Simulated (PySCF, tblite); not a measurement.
# C7H11BF2: geometry, infrared bands and NMR shifts

What infrared bands and NMR shifts should C7H11BF2 (`C=CCC/C(C)=C\B(F)F`) show?

The runs use tblite 0.8.0 and PySCF 2.14.0, with density-fitted response routines of our own; the level of theory stands in each step. All values are computed, except where a source is named. Atoms are numbered from 0 throughout.

### 1 The molecule as given

21 atoms, charge 0, multiplicity 1; geometry from: force field or distance geometry start.

Bonds of the start (Å): C0–C1 1.34, C1–C2 1.46, C2–C3 1.50, C3–C4 1.47, C4–C5 1.51, C4–C6 1.34, C6–B7 1.55, B7–F8 1.44, B7–F9 1.45, C0–H10 1.09, C0–H11 1.10, C1–H12 1.12, C2–H13 1.12, C2–H14 1.11, C3–H15 1.12, C3–H16 1.14, C5–H17 1.11, C5–H18 1.10, C5–H19 1.11, C6–H20 1.09.

### 2 Relaxing the molecule with GFN2-xTB

What the job is given:

```
{"job": {"kind": "relax", "xc": "GFN2-xTB", "basis": "xTB"}, "charge": 0, "multiplicity": 1}
C      2.727700    -0.748200    -0.748700
C      2.015800    -0.467100     0.345600
C      1.201500     0.728100     0.541000
C     -0.259300     0.507200     0.785700
C     -0.985800    -0.231200    -0.264200
C     -0.564700    -1.621000    -0.661500
C     -2.021600     0.271100    -0.942200
B     -2.606800     1.688200    -0.683900
F     -2.504100     2.660000    -1.744100
F     -2.859000     2.201200     0.643400
H      2.721500    -0.085300    -1.609000
H      3.306200    -1.678200    -0.784600
H      2.090600    -1.220300     1.170500
H      1.630400     1.283300     1.410400
H      1.295000     1.395600    -0.343000
H     -0.702900     1.508900     1.028800
H     -0.424500    -0.066400     1.756300
H     -0.150500    -1.540100    -1.690000
H      0.120800    -2.070000     0.073900
H     -1.524700    -2.172800    -0.749300
H     -2.514200    -0.325900    -1.712400
```

On the command line:

```console
OMP_NUM_THREADS=1 python probes_run.py task.json out
```

One launch serves the whole session: the jobs run in the order shown.

Output:

```text
step      E/eV     max force
  0    -851.88523    3.310
  1    -852.40745    2.158
  2    -852.57342    1.853
  3    -852.65042    0.739
  4    -852.68918    0.423
  5    -852.70980    0.476
  6    -852.72522    0.462
  7    -852.74536    0.420
  8    -852.76181    0.366
  9    -852.77655    0.389
 10    -852.78667    0.262
 11    -852.79411    0.190
 12    -852.80012    0.190
 13    -852.80651    0.207
 14    -852.81327    0.192
 15    -852.81995    0.221
 16    -852.82678    0.264
 17    -852.83424    0.247
 18    -852.84122    0.226
 19    -852.84706    0.201
 20    -852.85271    0.187
 21    -852.85974    0.202
 22    -852.86866    0.247
 23    -852.87761    0.222
 24    -852.88441    0.150
 25    -852.88966    0.179
 26    -852.89484    0.178
 27    -852.89968    0.158
 28    -852.90351    0.142
 29    -852.90631    0.143
 30    -852.90877    0.125
 31    -852.91142    0.131
 32    -852.91522    0.125
 33    -852.91750    0.110
 34    -852.92073    0.116
 35    -852.92318    0.127
 36    -852.92535    0.106
 37    -852.92730    0.094
 38    -852.92956    0.114
 39    -852.93221    0.130
 40    -852.93481    0.208
 41    -852.93731    0.111
 42    -852.93929    0.111
 43    -852.94128    0.110
 44    -852.94272    0.106
 45    -852.94564    0.108
 46    -852.94811    0.104
 47    -852.95038    0.103
 48    -852.95197    0.109
 49    -852.95239    0.273
 50    -852.95487    0.116
 51    -852.95665    0.093
 52    -852.95969    0.098
 53    -852.96122    0.147
 54    -852.96276    0.153
 55    -852.96559    0.080
 56    -852.96646    0.080
 57    -852.96784    0.092
 58    -852.96872    0.088
 59    -852.96954    0.065
 60    -852.96988    0.035
 61    -852.97012    0.037
 62    -852.97032    0.043
 63    -852.97071    0.051
 64    -852.97103    0.045
 65    -852.97130    0.034
 66    -852.97152    0.032
 67    -852.97179    0.036
 68    -852.97213    0.043
 69    -852.97244    0.036
 70    -852.97266    0.035
 71    -852.97287    0.041
 72    -852.97314    0.042
 73    -852.97346    0.042
 74    -852.97379    0.042
 75    -852.97408    0.035
 76    -852.97436    0.038
 77    -852.97473    0.037
 78    -852.97532    0.049
 79    -852.97612    0.068
 80    -852.97707    0.072
 81    -852.97806    0.091
 82    -852.97887    0.097
 83    -852.97997    0.086
 84    -852.98082    0.067
 85    -852.98151    0.072
 86    -852.98233    0.060
 87    -852.98333    0.073
 88    -852.98442    0.063
 89    -852.98450    0.151
 90    -852.98563    0.052
 91    -852.98604    0.049
 92    -852.98708    0.060
 93    -852.98771    0.065
 94    -852.98887    0.095
 95    -852.98989    0.097
 96    -852.99110    0.068
 97    -852.99206    0.060
 98    -852.99244    0.153
 99    -852.99372    0.084
100    -852.99458    0.059
101    -852.99587    0.058
102    -852.99661    0.098
103    -852.99735    0.104
104    -852.99801    0.075
105    -852.99850    0.058
106    -852.99901    0.054
107    -852.99937    0.041
108    -852.99960    0.037
109    -852.99980    0.038
110    -853.00005    0.054
111    -853.00035    0.050
112    -853.00065    0.058
113    -853.00092    0.032
114    -853.00118    0.045
115    -853.00144    0.041
116    -853.00169    0.040
117    -853.00202    0.036
118    -853.00239    0.038
119    -853.00267    0.051
120    -853.00278    0.039
121    -853.00295    0.036
122    -853.00307    0.027
123    -853.00322    0.016
124    -853.00333    0.022
125    -853.00342    0.020
126    -853.00349    0.019
127    -853.00356    0.018
128    -853.00364    0.022
129    -853.00372    0.026
130    -853.00381    0.025
131    -853.00392    0.024
132    -853.00409    0.034
133    -853.00435    0.039
134    -853.00471    0.048
135    -853.00514    0.055
136    -853.00560    0.053
137    -853.00607    0.046
138    -853.00652    0.049
139    -853.00692    0.041
140    -853.00725    0.036
141    -853.00753    0.038
142    -853.00779    0.035
143    -853.00804    0.032
144    -853.00823    0.025
145    -853.00841    0.031
146    -853.00864    0.038
147    -853.00890    0.032
148    -853.00911    0.025
149    -853.00924    0.019
150    -853.00935    0.017
151    -853.00945    0.021
152    -853.00955    0.032
153    -853.00967    0.024
154    -853.00977    0.026
155    -853.00984    0.024
156    -853.00995    0.017
157    -853.01008    0.025
158    -853.01028    0.031
159    -853.01054    0.035
160    -853.01087    0.035
161    -853.01122    0.035
162    -853.01152    0.031
163    -853.01173    0.028
164    -853.01194    0.027
165    -853.01219    0.032
166    -853.01246    0.030
167    -853.01270    0.028
168    -853.01289    0.031
169    -853.01308    0.031
170    -853.01336    0.037
171    -853.01374    0.044
172    -853.01422    0.053
173    -853.01478    0.058
174    -853.01550    0.057
175    -853.01627    0.058
176    -853.01703    0.056
177    -853.01759    0.038
178    -853.01794    0.057
179    -853.01814    0.031
180    -853.01833    0.034
181    -853.01852    0.027
182    -853.01862    0.024
183    -853.01873    0.022
184    -853.01881    0.018
185    -853.01884    0.012
186    -853.01887    0.009
```

Step by step: (not every step is listed)

```csv
step,energy from step 0 (eV),largest force (eV/Å)
0,0.0000,3.3102
1,-0.5222,2.1581
2,-0.6882,1.8526
3,-0.7652,0.7390
4,-0.8039,0.4227
5,-0.8246,0.4765
6,-0.8400,0.4618
7,-0.8601,0.4202
8,-0.8766,0.3660
25,-1.0044,0.1787
42,-1.0541,0.1108
59,-1.0843,0.0648
76,-1.0891,0.0380
93,-1.1025,0.0655
110,-1.1148,0.0539
127,-1.1183,0.0176
144,-1.1230,0.0247
161,-1.1260,0.0352
178,-1.1327,0.0565
181,-1.1333,0.0268
182,-1.1334,0.0242
183,-1.1335,0.0218
184,-1.1336,0.0181
185,-1.1336,0.0123
186,-1.1336,0.0088
```

Distances of close pairs at the start and the end, largest changes first:

```csv
bond,before (Å),after (Å),change (Å)
B7–F9,1.445,1.327,-0.118
B7–F8,1.442,1.326,-0.115
C3–H16,1.139,1.092,-0.048
C2–C3,1.498,1.542,+0.045
C1–H12,1.120,1.084,-0.036
C1–C2,1.459,1.494,+0.035
C3–H15,1.122,1.089,-0.033
C3–C4,1.475,1.500,+0.025
```

The next job starts from the end point, and lists it.

### 3 Vibrational analysis with GFN2-xTB

What the job is given:

```
{"job": {"kind": "ir", "xc": "GFN2-xTB", "basis": "xTB"}, "charge": 0, "multiplicity": 1}
C      2.532590    -0.325030    -1.028109
C      2.024951    -0.258957     0.188752
C      1.050185     0.777110     0.644918
C     -0.310600     0.164827     1.035634
C     -1.012240    -0.402213    -0.162376
C     -0.834756    -1.869190    -0.371951
C     -1.725206     0.351527    -1.017428
B     -2.007442     1.859648    -0.952138
F     -2.711909     2.465849    -1.898545
F     -1.611617     2.690202     0.003784
H      2.263809     0.387876    -1.790395
H      3.237982    -1.086696    -1.315201
H      2.310364    -0.987417     0.938596
H      1.455644     1.281361     1.525914
H      0.895298     1.521436    -0.136574
H     -0.916286     0.949517     1.486766
H     -0.144632    -0.619604     1.776293
H      0.228121    -2.100493    -0.435712
H     -1.241651    -2.417580     0.477280
H     -1.328073    -2.207561    -1.278574
H     -2.163454    -0.157668    -1.868278
```

Output:

```text
mode    cm-1     km/mol
  1      27.3      0.48
  2      48.8      0.31
  3      74.5      0.30
  4      93.3      0.78
  5     127.0      0.54
  6     154.2      1.60
  7     162.3      0.29
  8     209.1      0.99
  9     289.5      3.01
 10     326.7      0.53
 11     349.1      6.64
 12     419.7      1.93
 13     434.5      4.59
 14     513.8     57.41
 15     547.9     13.93
 16     568.5     28.78
 17     652.3      1.90
 18     775.6      1.43
 19     851.0     21.62
 20     859.0     12.51
 21     885.5      3.86
 22     899.3     14.48
 23     951.8      3.94
 24     959.9     14.50
 25    1015.8     15.75
 26    1023.8     28.60
 27    1031.5      7.93
 28    1060.1      1.84
 29    1109.6      0.67
 30    1147.8     44.95
 31    1194.0    119.07
 32    1198.9     32.78
 33    1248.7    247.84
 34    1276.9    319.28
 35    1283.7      3.54
 36    1305.7     76.18
 37    1320.4      8.77
 38    1354.7    113.04
 39    1388.8     21.74
 40    1415.6      0.88
 41    1466.5     15.08
 42    1467.7      6.31
 43    1471.3      3.31
 44    1484.3     11.87
 45    1653.8    257.44
 46    1717.3     11.11
 47    2960.5     31.52
 48    2982.3     18.01
 49    3002.9      7.27
 50    3006.1     27.02
 51    3015.8     10.79
 52    3017.8     18.01
 53    3041.9     49.99
 54    3046.6     15.10
 55    3055.1     45.72
 56    3098.8     19.70
 57    3123.4     52.77
```

The strongest bands and the atoms that carry them (share of the mass-weighted mode):

```csv
cm⁻¹,km/mol,atoms
514,57.4,"B7 50 %, C4 21 %"
1194,119.1,"H13 28 %, H15 25 %, B7 16 %"
1249,247.8,"B7 45 %, C4 15 %, H15 14 %"
1277,319.3,B7 53 %
1306,76.2,"H16 42 %, C3 15 %, H14 11 %"
1355,113.0,"H20 30 %, C4 25 %, C6 10 %"
1654,257.4,"C4 53 %, C6 40 %"
3123,52.8,"H11 54 %, H10 35 %"
```

### 4 Nuclear shieldings: PBE0/pcSseg-1

The job, as its differences from that of step 3:

```diff
@@ -1,2 +1,2 @@
-{"job": {"kind": "ir", "xc": "GFN2-xTB", "basis": "xTB"}, "charge": 0, "multiplicity": 1}
+{"job": {"kind": "nmr", "xc": "PBE0", "basis": "pcSseg-1"}, "charge": 0, "multiplicity": 1}
 C      2.532590    -0.325030    -1.028109
```

Method: GIAO PBE0/pcSseg-1 NMR shielding, non-relativistic, gas phase.

Output:

```text
coarse grid: 17680 points
cycle   1  E = -497.2204208808  dE =  1.150e+00  |g| = 7.162e-01  |ddm| = 4.044e+00
cycle   2  E = -497.1864951326  dE =  3.393e-02  |g| = 9.025e-01  |ddm| = 1.025e+00
cycle   3  E = -497.3193914693  dE = -1.329e-01  |g| = 7.737e-02  |ddm| = 5.451e-01
cycle   4  E = -497.3204808704  dE = -1.089e-03  |g| = 2.853e-02  |ddm| = 8.221e-02
cycle   5  E = -497.3206572968  dE = -1.764e-04  |g| = 5.908e-03  |ddm| = 2.988e-02
cycle   6  E = -497.3206636620  dE = -6.365e-06  |g| = 2.806e-03  |ddm| = 7.416e-03
final grid: 171968 points
cycle   7  E = -497.3894061184  dE = -7.643e-05  |g| = 1.079e-02  |ddm| = 3.686e-02
cycle   8  E = -497.3893741261  dE =  3.199e-05  |g| = 1.547e-02  |ddm| = 2.226e-02
cycle   9  E = -497.3894338884  dE = -5.976e-05  |g| = 2.747e-03  |ddm| = 1.464e-02
cycle  10  E = -497.3894357714  dE = -1.883e-06  |g| = 2.727e-04  |ddm| = 2.412e-03
cycle  11  E = -497.3894357872  dE = -1.578e-08  |g| = 9.581e-05  |ddm| = 3.085e-04
cycle  12  E = -497.3894357889  dE = -1.688e-09  |g| = 4.122e-05  |ddm| = 1.004e-04
cycle  13  E = -497.3894357892  dE = -3.765e-10  |g| = 9.455e-06  |ddm| = 3.934e-05
converged SCF energy = -497.3894357892

GIAO shielding tensors (ppm)
atom      isotropic    diamagn.    paramagn.     s11        s22        s33       span
  0 C       63.571     254.340    -190.769    -48.287     81.637    157.364    205.651
  1 C       39.242     258.495    -219.254    -82.493     44.614    155.604    238.096
  2 C      141.897     248.837    -106.940    129.684    143.201    152.805     23.121
  3 C      148.286     250.982    -102.696    134.446    150.312    160.101     25.654
  4 C       -3.833     262.750    -266.583   -138.851    -33.144    160.496    299.348
  5 C      151.515     248.741     -97.225    131.982    139.640    182.924     50.942
  6 C       70.624     255.523    -184.900    -28.621     88.870    151.621    180.242
  7 B       77.080     194.645    -117.565     61.253     80.823     89.162     27.909
  8 F      249.251     465.896    -216.645    100.722    296.998    350.032    249.310
  9 F      259.270     473.021    -213.751    109.518    293.231    375.061    265.542
 10 H       26.365      32.372      -6.007     22.711     25.801     30.583      7.872
 11 H       26.438      29.062      -2.623     23.241     25.643     30.431      7.190
 12 H       25.644      32.174      -6.531     22.952     25.947     28.031      5.079
 13 H       28.976      31.038      -2.062     25.014     27.410     34.503      9.489
 14 H       29.734      34.144      -4.410     25.841     30.550     32.811      6.970
 15 H       28.431      33.307      -4.876     24.703     27.707     32.882      8.179
 16 H       29.956      33.683      -3.726     26.838     29.033     33.998      7.160
 17 H       29.241      31.756      -2.515     24.840     29.961     32.921      8.081
 18 H       29.731      29.669       0.062     26.321     27.831     35.040      8.719
 19 H       29.861      31.113      -1.252     26.047     28.584     34.952      8.905
 20 H       26.150      32.735      -6.585     23.976     24.510     29.965      5.990
```

It took 54 s on 1 thread of Arm Neoverse V1, shared host; peak memory 1 GiB.

Shifts follow as δ = σ(reference) − σ, with reference shieldings (ppm) from runs at the same level and on the same kind of geometry: 1H TMS 31.72, 13C TMS 186.9, 19F CFCl3 170.9, 11B BF3·OEt2 100.1. The references are single molecules in the gas phase, so shifts against H2O, NH3, PH3, H3PO4 or CFCl3 are not on the usual liquid scales and can be off by tens of ppm. Atoms listed in one row are averaged.

```csv
atoms,environment,σ (ppm),δ (ppm),δ scaled to CDCl3
C4,fully substituted alkene carbon,-3.8,190.8,184.3
C1,alkene CH,39.2,147.7,142.2
C0,terminal =CH2 carbon,63.6,123.4,118.5
C6,alkene CH,70.6,116.3,111.6
C2,allylic sp3 CH2,141.9,45.0,42.0
C3,allylic sp3 CH2,148.3,38.6,35.8
C5,allylic methyl carbon,151.5,35.4,32.6
H12,hydrogen on an alkene CH,25.64,6.07,5.83
H20,hydrogen on an alkene CH,26.15,5.57,5.35
H10,hydrogen on a terminal =CH2 carbon,26.37,5.35,5.15
H11,hydrogen on a terminal =CH2 carbon,26.44,5.28,5.08
"H15, H16",hydrogen on an allylic sp3 CH2,29.19,2.52,2.48
"H13, H14",hydrogen on an allylic sp3 CH2,29.35,2.36,2.33
"H17, H18, H19",hydrogen on an allylic methyl carbon,29.61,2.11,2.09
B7,"boron bonded to C, 2 F",77.1,23.0,–
"F8, F9",fluorine bonded to B,254.3,-83.3,–
```

The scaled column applies a straight-line fit of computed shieldings to shifts measured in CDCl3, and one for carbons that bear F (root-mean-square error 0.16 ppm for H, 1.9 ppm for C).

The run also stored atomic charges by several schemes (e):

```csv
atoms,Mulliken,IAO,Hirshfeld,ESP fit
C0,-0.13,-0.32,-0.10,-0.48
C1,-0.27,-0.13,-0.03,-0.16
C2,-0.17,-0.25,-0.06,0.03
C3,-0.15,-0.27,-0.07,-0.34
C4,-0.36,0.11,0.06,0.43
C5,-0.14,-0.42,-0.12,-0.53
C6,-0.27,-0.39,-0.16,-0.72
B7,0.74,0.69,0.29,0.83
"F8, F9",-0.30,-0.32,-0.14,-0.33
```

Mayer bond orders: C0–C1 1.97, C1–C2 1.02, C2–C3 1.02, C3–C4 1.03, C4–C5 1.07, C4–C6 1.80, C6–B7 1.03, B7–F8 1.11, B7–F9 1.06.

Orbitals, density, ELF and potential are computed afterwards from the orbital file.

Frontier orbitals at PBE0/pcSseg-1, with the share of their density that lies nearest to each atom:

```csv
orbital,energy (eV),lies on
HOMO,-7.44,"C0, C6 about 20 % each; C1 15 %; C4 10 %"
LUMO,-1.20,C4 33 %; B7 24 %; C6 14 %
```

ELF in a plane through or near 6 of the atoms.

Ten even steps from '0' (0.00) to '9' (1.00):
```
0000000000000000000000000000
0000000000000000000000000000
0000000000000000000000000000
0000000000000000000000000000
0000000000000000012321000000
0000000000014770047873000000
0000002441138991068673000000
0000002566767970026851000000
0000001462585410013111100000
0000001461452123348841000000
0000000356530155766861000000
0000000012000242786531000000
0000000000498697444420000000
0000000004999326200100000000
0000000004997588500000000000
0000000000111378610000000000
0000000000000144300000000000
0000000000000000000000000000
0000000000000000000000000000
0000000000000000000000000000
```
The map spans 12.6 Å across and 10.6 Å up, centred on the molecule. Atoms in the plane (x, y in Å): C1 (-2.0, 0.6), C4 (0.8, -0.7), C5 (0.1, -2.0), F9 (2.5, 1.9), H14 (-0.2, 1.7), H17 (-1.0, -1.9).

On the surface of density 0.002 e/bohr³ the electrostatic potential runs from -0.97 V near F8 to 1.02 V near B7.

### 5 Summary of results

| quantity | value |
| --- | --- |
| strongest single infrared mode (GFN2-xTB) | 1277 cm⁻¹, 319 km/mol |
| zero-point energy (GFN2-xTB) | 104.6 kcal/mol |
| 13C shifts against TMS (PBE0/pcSseg-1) | 190.8, 147.7, 123.4, 116.3, 45.0, 38.6, 35.4 ppm |
| 1H shifts against TMS (PBE0/pcSseg-1, means over atoms taken as alike) | 6.07, 5.57, 5.35, 5.28, 2.52, 2.36, 2.11 ppm |
| 11B shifts against BF3·OEt2 (PBE0/pcSseg-1) | 23.0 ppm |
| 19F shifts against CFCl3 (PBE0/pcSseg-1, means over atoms taken as alike) | -83.3 ppm |
| surface potential, least and greatest | -0.97 V and 1.02 V |

What this shows: Over 186 steps the energy fell by 1.134 eV; of the close pairs, B7–F9 changed most, 1.445 to 1.327 Å. All 57 modes are real, so the xTB geometry is a minimum. The strongest single mode, at 1277 cm⁻¹, moves mainly B7. GFN2-xTB is a fitted tight-binding method: band positions and strengths are rough. Its intensities can rank the bands wrongly. At PBE0/pcSseg-1: The widest tensor belongs to C4: span 299 ppm, with a paramagnetic part of -267 ppm. At PBE0/pcSseg-1, counted by nearest atom on the grid, the HOMO lies on C0, C6 about 20 % each; C1 15 %, the LUMO on C4 33 %; B7 24 %.
